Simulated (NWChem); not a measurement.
# acetate (C$_{2}$H$_{3}$O$_{2}$ anion); SMILES CC(=O)[O-]

Computed with NWChem. Sets without diffuse functions describe the anion's extra electron poorly. The geometry was optimised at B3LYP/def2-SVPD.

Question: Taking PBE0/def2-TZVPP as the yardstick, which of these has the fewest basis functions while keeping “highest occupied level (eV)” within 0.1 eV of it: PBE0/def2-SVP; PBE0/def2-TZVP; PBE0/def2-SVPD?

Answer: PBE0/def2-TZVP.
```csv
level,basis functions,highest occupied level (eV),relative time (rough)
PBE0/def2-SVP,71,-0.20,1
PBE0/def2-SVPD,110,-1.24,3
PBE0/def2-TZVP,142,-0.91,8
PBE0/def2-TZVPP,166,-0.92,10
```

The yardstick is one finite set, not the basis-set limit.
